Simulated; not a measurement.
# AlZnAs: the cost of one run

Computed with an electronic-structure code (DFT PBE, scalar-relativistic, plane waves, PAW, unless a step's input says otherwise).

### 1 The system as given

Symmetry: P4/nmm, No. 129, tetragonal system. Conventional cell: a = 3.844 Å, b = 3.844 Å, c = 6.304 Å, α = 90.00°, β = 90.00°, γ = 90.00°. Around Al (site symmetry 4mm) lie 4 Zn at 2.89 Å and 6 As at 2.91 to 3.29 Å. Zn (site symmetry -4m2) has 4 As at 2.23 Å in its first shell of neighbours. As (site symmetry 4mm) is surrounded by 4 Zn at 2.23 Å and 6 Al at 2.91 to 3.29 Å.

Coordinates:

```cif
data_structure
_symmetry_space_group_name_H-M 'P 1'
_symmetry_Int_Tables_number 1
_cell_length_a 3.8443
_cell_length_b 3.8443
_cell_length_c 6.3043
_cell_angle_alpha 90.000
_cell_angle_beta 90.000
_cell_angle_gamma 90.000
_cell_volume 93.17
loop_
_atom_site_label
_atom_site_type_symbol
_atom_site_fract_x
_atom_site_fract_y
_atom_site_fract_z
_atom_site_occupancy
Al1 Al 0.00000 0.50000 0.65760 1
Al2 Al 0.50000 0.00000 0.34240 1
Zn1 Zn 0.00000 0.00000 0.00000 1
Zn2 Zn 0.50000 0.50000 0.00000 1
As1 As 0.00000 0.50000 0.17980 1
As2 As 0.50000 0.00000 0.82020 1
```

This is candidate A: RbLiS type (P4/nmm, No. 129).

(A quick probe on a coarse mesh, which set the mesh and smearing, is not shown.)

### 3 Coarse relaxation (candidate A)

File input.yaml:

```yaml
crystal:
  lattice:
    - [3.8443049908, 0.0, 0.0]
    - [0.0, 3.8443049908, 0.0]
    - [0.0, 0.0, 6.3043473571]
  atoms:
    - { symbol: Al, position: [0.0, 0.5, 0.6576] }
    - { symbol: Al, position: [0.5, 0.0, 0.3424] }
    - { symbol: Zn, position: [0.0, 0.0, 0.0] }
    - { symbol: Zn, position: [0.5, 0.5, 0.0] }
    - { symbol: As, position: [0.0, 0.5, 0.1798] }
    - { symbol: As, position: [0.5, 0.0, 0.8202] }
basis:
  ecutwfc: 420
kpoints:
  mp_grid: { grid: [4, 4, 4] }
hamiltonian:
  xc: pbe
scf:
  occupations: { method: gaussian, width: 0.1 }
  lower_state_search: "off"
output:
  forces: true
  stress: true
  eigenvalues: true
relax:
  adjacent_minimum: "off"
  f_tol: 0.04
  max_steps: 70
  cell: { stress_tol: 0.4 }
```

Run with:

```sh
> dft run input.yaml --threads 1 --pin off --max-ram 2560MiB --backend cpu --events-out ev --progress --plain --runs-dir out
```

Q: Estimate wall time and peak memory on 1 thread of Arm Neoverse V2, shared host.

About 60 s, with a peak of 0.39 GiB.
